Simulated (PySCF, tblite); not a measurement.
**C₆H₅BrClOP: geometry, infrared bands and NMR shifts**

Aim: predict the infrared bands and NMR shifts of C₆H₅BrClOP (`COc1cc(Cl)cc(Br)p1`).

Computed with tblite 0.8.0 and PySCF 2.14.0, with density-fitted response routines of our own, on a single molecule in the gas phase. Atoms are numbered from 0 throughout.

### Step 1. Starting geometry

15 atoms, charge 0, multiplicity 1; geometry from: force field or distance geometry start.

Bonds of the start (Å): C0–O1 1.42, O1–C2 1.41, C2–C3 1.41, C3–C4 1.41, C4–Cl5 1.73, C4–C6 1.39, C6–C7 1.39, C7–Br8 1.90, C7–P9 1.84, P9–C2 1.83, C0–H10 1.11, C0–H11 1.10, C0–H12 1.08, C3–H13 1.08, C6–H14 1.09.

### Step 2. Relaxing the molecule with GFN2-xTB

What the job is given:

```
{"job": {"kind": "relax", "xc": "GFN2-xTB", "basis": "xTB"}, "charge": 0, "multiplicity": 1}
C     -2.808500    -0.855900     0.033200
O     -1.973700     0.256100    -0.267800
C     -0.605100     0.074000     0.016400
C      0.141000     1.222300    -0.314000
C      1.530300     1.346100    -0.138500
Cl     2.254300     2.850300    -0.610600
C      2.368500     0.349000     0.358000
C      1.924000    -0.898200     0.773300
Br     3.187200    -2.156400     1.437100
P      0.163700    -1.437400     0.711800
H     -3.842000    -0.565400    -0.232200
H     -2.813600    -1.092000     1.104800
H     -2.561700    -1.725100    -0.562300
H     -0.399400     2.068700    -0.715800
H      3.430600     0.572000     0.442200
```

On the command line:

```
$ OMP_NUM_THREADS=1 python probes_run.py task.json out
```

One launch serves the whole session: the jobs run in the order shown.

Standard output:

```text
step      E/eV     max force
  0    -832.04069    2.274
  1    -832.20899    1.185
  2    -832.30197    0.661
  3    -832.32553    0.607
  4    -832.35939    0.438
  5    -832.37554    0.396
  6    -832.39529    0.414
  7    -832.40369    0.306
  8    -832.40908    0.236
  9    -832.41225    0.154
 10    -832.41536    0.135
 11    -832.41802    0.149
 12    -832.42077    0.164
 13    -832.42343    0.148
 14    -832.42615    0.124
 15    -832.42913    0.136
 16    -832.43248    0.180
 17    -832.43584    0.187
 18    -832.43855    0.159
 19    -832.44043    0.101
 20    -832.44174    0.084
 21    -832.44263    0.061
 22    -832.44320    0.068
 23    -832.44358    0.059
 24    -832.44390    0.039
 25    -832.44418    0.039
 26    -832.44439    0.042
 27    -832.44450    0.027
 28    -832.44456    0.018
 29    -832.44459    0.014
 30    -832.44461    0.013
 31    -832.44462    0.009
```

Step by step:

```csv
step,energy from step 0 (eV),largest force (eV/Å)
0,0.0000,2.2742
1,-0.1683,1.1854
2,-0.2613,0.6610
3,-0.2848,0.6072
4,-0.3187,0.4381
5,-0.3348,0.3964
6,-0.3546,0.4138
7,-0.3630,0.3064
8,-0.3684,0.2359
9,-0.3716,0.1541
10,-0.3747,0.1353
11,-0.3773,0.1489
12,-0.3801,0.1637
13,-0.3827,0.1479
14,-0.3855,0.1240
15,-0.3884,0.1358
16,-0.3918,0.1797
17,-0.3951,0.1875
18,-0.3979,0.1591
19,-0.3997,0.1009
20,-0.4010,0.0835
21,-0.4019,0.0611
22,-0.4025,0.0680
23,-0.4029,0.0594
24,-0.4032,0.0390
25,-0.4035,0.0393
26,-0.4037,0.0415
27,-0.4038,0.0270
28,-0.4039,0.0179
29,-0.4039,0.0139
30,-0.4039,0.0126
31,-0.4039,0.0085
```

Close pairs (by a distance rule), those that changed most:

```csv
bond,before (Å),after (Å),change (Å)
C7–P9,1.842,1.742,-0.100
C2–P9,1.833,1.760,-0.073
O1–C2,1.410,1.350,-0.060
C3–C4,1.406,1.381,-0.025
C0–H10,1.106,1.088,-0.018
C2–C3,1.409,1.392,-0.017
C0–O1,1.423,1.406,-0.016
C0–H12,1.082,1.096,+0.014
```

The final coordinates are the input of the step that follows.

### Step 3. Harmonic vibrations with GFN2-xTB

What the job is given:

```
{"job": {"kind": "ir", "xc": "GFN2-xTB", "basis": "xTB"}, "charge": 0, "multiplicity": 1}
C     -2.710617    -0.886798     0.063672
O     -1.915366     0.231398    -0.243944
C     -0.590471     0.132704    -0.005208
C      0.147698     1.267860    -0.326316
C      1.514626     1.368308    -0.156571
Cl     2.285794     2.846320    -0.602593
C      2.307869     0.347061     0.353637
C      1.755704    -0.855380     0.728276
Br     2.927746    -2.197245     1.418968
P      0.086213    -1.347941     0.662394
H     -3.731769    -0.614487    -0.196058
H     -2.651785    -1.131209     1.130534
H     -2.401013    -1.763090    -0.517438
H     -0.400633     2.106565    -0.729517
H      3.371591     0.503924     0.455802
```

Standard output:

```text
mode    cm-1     km/mol
  1      85.7      0.10
  2     105.1      1.87
  3     130.8      0.60
  4     148.7      3.52
  5     168.4      0.17
  6     199.2      0.62
  7     241.4      2.05
  8     246.0      6.04
  9     298.9      0.08
 10     331.0      0.02
 11     414.8      0.21
 12     414.8      0.53
 13     498.7      3.95
 14     521.4      5.31
 15     558.6      0.56
 16     637.2      4.47
 17     718.7      1.88
 18     819.2      9.40
 19     831.1     24.43
 20     870.3      2.80
 21     902.7     64.41
 22    1036.8     29.21
 23    1093.5     55.06
 24    1116.0      2.14
 25    1135.7      5.77
 26    1208.1    107.93
 27    1238.4    138.32
 28    1312.8     20.49
 29    1351.4    158.54
 30    1400.2     23.29
 31    1451.7     12.35
 32    1456.6     10.96
 33    1471.5     95.64
 34    1526.8    140.89
 35    2916.6     18.38
 36    2932.3     15.51
 37    3034.1      8.87
 38    3086.7      1.27
 39    3091.0      4.14
```

Which atoms move in the most intense modes:

```csv
cm⁻¹,km/mol,atoms
903,64.4,"C7 39 %, C4 25 %"
1037,29.2,"C0 29 %, O1 25 %, C2 15 %, H10 15 %"
1094,55.1,"H13 24 %, H14 19 %, C4 15 %, C6 11 %"
1208,107.9,"H14 25 %, O1 23 %, C2 22 %, H13 14 %"
1238,138.3,"C2 29 %, H13 16 %, H14 15 %, O1 14 %"
1351,158.5,"C7 23 %, C6 22 %, C3 19 %, C2 17 %"
1472,95.6,"C4 48 %, C6 25 %, C3 10 %"
1527,140.9,"C3 38 %, C6 19 %, C7 15 %, C4 13 %"
```

### Step 4. Shielding tensors: PBE0/pcSseg-1

The job, as its differences from that of step 3:

```diff
@@ -1,2 +1,2 @@
-{"job": {"kind": "ir", "xc": "GFN2-xTB", "basis": "xTB"}, "charge": 0, "multiplicity": 1}
+{"job": {"kind": "nmr", "xc": "PBE0", "basis": "pcSseg-1"}, "charge": 0, "multiplicity": 1}
 C     -2.710617    -0.886798     0.063672
```

Level: GIAO PBE0/pcSseg-1 NMR shielding, non-relativistic, gas phase.

Standard output:

```text
coarse grid: 68680 points
cycle   1  E = -3681.2155110070  dE =  5.725e-01  |g| = 8.529e-01  |ddm| = 4.377e+00
cycle   2  E = -3681.1536846270  dE =  6.183e-02  |g| = 8.540e-01  |ddm| = 1.071e+00
cycle   3  E = -3681.2566841215  dE = -1.030e-01  |g| = 3.236e-01  |ddm| = 9.268e-01
cycle   4  E = -3681.2756346796  dE = -1.895e-02  |g| = 9.381e-02  |ddm| = 3.527e-01
cycle   5  E = -3681.2773734665  dE = -1.739e-03  |g| = 3.677e-02  |ddm| = 1.266e-01
cycle   6  E = -3681.2777331188  dE = -3.597e-04  |g| = 8.613e-03  |ddm| = 4.413e-02
cycle   7  E = -3681.2777494005  dE = -1.628e-05  |g| = 2.391e-03  |ddm| = 1.030e-02
cycle   8  E = -3681.2777506499  dE = -1.249e-06  |g| = 7.335e-04  |ddm| = 2.660e-03
final grid: 142064 points
cycle   9  E = -3681.2777421599  dE =  2.338e-07  |g| = 1.250e-03  |ddm| = 2.808e-03
cycle  10  E = -3681.2777411506  dE =  1.009e-06  |g| = 2.293e-03  |ddm| = 3.777e-03
cycle  11  E = -3681.2777425561  dE = -1.406e-06  |g| = 1.884e-04  |ddm| = 2.520e-03
cycle  12  E = -3681.2777425637  dE = -7.597e-09  |g| = 2.168e-05  |ddm| = 2.386e-04
cycle  13  E = -3681.2777425638  dE = -1.182e-10  |g| = 9.329e-06  |ddm| = 3.492e-05
converged SCF energy = -3681.2777425638

GIAO shielding tensors (ppm)
atom      isotropic    diamagn.    paramagn.     s11        s22        s33       span
  0 C      127.005     245.096    -118.091    100.225    108.222    172.568     72.344
  1 O      174.024     396.070    -222.046     17.037    224.209    280.826    263.790
  2 C      -18.636     261.044    -279.680   -155.077     -4.122    103.291    258.368
  3 C       60.056     250.947    -190.891    -20.822     55.095    145.894    166.716
  4 C       37.405     254.659    -217.254    -53.510     42.788    122.936    176.446
  5 Cl     673.996    1144.994    -470.997    516.293    540.647    965.049    448.757
  6 C       48.660     248.576    -199.916    -42.044     52.199    135.825    177.869
  7 C        9.042     259.512    -250.470   -131.517     42.097    116.545    248.062
  8 Br    1851.026    3120.781   -1269.755   1293.949   1427.873   2831.256   1537.307
  9 P      174.116     967.541    -793.424    -28.356     73.768    476.937    505.294
 10 H       27.189      26.965       0.224     22.746     25.948     32.874     10.129
 11 H       27.786      28.341      -0.555     24.018     26.231     33.111      9.093
 12 H       27.781      28.538      -0.757     24.002     26.240     33.102      9.099
 13 H       24.233      31.300      -7.067     18.974     23.746     29.980     11.006
 14 H       23.752      30.345      -6.592     17.420     22.314     31.524     14.104
```

Wall time 37 s (1 thread of Intel Xeon 6975P-C, shared host); peak memory 1.1 GiB.

Shifts follow as δ = σ(reference) − σ, with reference shieldings (ppm) from runs at the same level and on the same kind of geometry: 1H TMS 31.72, 13C TMS 186.9, 17O H2O 336.1, 31P H3PO4 318.4, 35Cl HCl 950, 79Br HBr 2622. The references are single molecules in the gas phase, so shifts against H2O, NH3, PH3, H3PO4 or CFCl3 are not on the usual liquid scales and can be off by tens of ppm. Atoms listed in one row are averaged.

```csv
atoms,environment,σ (ppm),δ (ppm),δ scaled to CDCl3
C2,aromatic carbon bearing oxygen,-18.6,205.6,198.7
C7,aromatic carbon bearing bromine,9.0,177.9,156.8
C4,aromatic carbon bearing chlorine,37.4,149.5,144.0
C6,aromatic CH,48.7,138.3,133.0
C3,aromatic CH,60.1,126.9,121.9
C0,methyl carbon bonded to O,127.0,59.9,56.6
H14,hydrogen on an aromatic CH,23.75,7.96,7.61
H13,hydrogen on an aromatic CH,24.23,7.48,7.16
"H10, H11, H12",hydrogen on a methyl carbon bonded to O,27.59,4.13,4.00
O1,ether oxygen,174.0,162.1,–
Cl5,chlorine bonded to C,674,276,–
Br8,bromine bonded to C,1851,771,–
P9,"phosphorus bonded to 2 C, in a 6-membered ring",174.1,144.3,–
```

The scaled column applies a straight-line fit of computed shieldings to shifts measured in CDCl3, with any fitted terms for Cl, Br or S neighbours (root-mean-square error 0.16 ppm for H, 1.9 ppm for C).

Charges from the same density, by scheme (e):

```csv
atoms,Mulliken,IAO,Hirshfeld,ESP fit
C0,-0.06,-0.21,-0.03,-0.16
O1,-0.45,-0.30,-0.09,-0.33
C2,-0.02,0.01,0.03,0.58
C3,0.03,-0.19,-0.08,-0.49
C4,-0.24,0.01,0.03,0.19
Cl5,-0.06,-0.01,-0.01,-0.06
C6,0.19,-0.17,-0.08,-0.21
C7,-0.49,-0.26,-0.05,0.01
Br8,-0.06,0.02,-0.01,-0.01
P9,0.52,0.28,0.05,-0.24
```

Mayer bond orders: C0–O1 0.89, O1–C2 1.01, C2–C3 1.35, C3–C4 1.39, C4–Cl5 1.10, C4–C6 1.31, C6–C7 1.37, C7–Br8 1.06, C7–P9 1.23, P9–C2 1.21.

Ring of atoms C2, C3, C4, C6, C7, P9: NICS(0) -8.9, NICS(1) -9.7, NICS(1)zz -21.7 ppm (means of both faces).

### Step 5. What came out

| quantity | value |
| --- | --- |
| strongest single infrared mode (GFN2-xTB) | 1351 cm⁻¹, 159 km/mol |
| zero-point energy (GFN2-xTB) | 58.6 kcal/mol |
| 13C shifts against TMS (PBE0/pcSseg-1) | 205.6, 177.9, 149.5, 138.3, 126.9, 59.9 ppm |
| 1H shifts against TMS (PBE0/pcSseg-1, means over atoms taken as alike) | 7.96, 7.48, 4.13 ppm |
| 17O shifts against H2O (PBE0/pcSseg-1) | 162.1 ppm |
| 35Cl shifts against HCl (PBE0/pcSseg-1) | 276 ppm |
| 79Br shifts against HBr (PBE0/pcSseg-1) | 771 ppm |
| 31P shifts against H3PO4 (PBE0/pcSseg-1) | 144.3 ppm |

**Reading.** The optimisation took 31 steps and gained 0.404 eV; among the close pairs (by a distance rule), C7–P9 changed most, from 1.842 to 1.742 Å. No mode is imaginary among the 39: a minimum at this level. The strongest single mode, at 1351 cm⁻¹, is spread over several atoms, C7, C6, C3, C2 among them. Unscaled tight-binding wavenumbers are off by several per cent, some by more. Its intensities can rank the bands wrongly. C7 stands next to heavy halogen, whose spin-orbit shielding this run leaves out, so the computed shift lies too far downfield, most of all for carbon beside Br or I. At PBE0/pcSseg-1: The largest span, 1537 ppm, is at Br8, where the paramagnetic term is -1270 ppm. NICS(1)zz of -22 ppm above the planar ring from C2 marks a diatropic (aromatic) ring current. Spin-orbit coupling is left out, which matters for shieldings and couplings at and beside the heavy atoms.
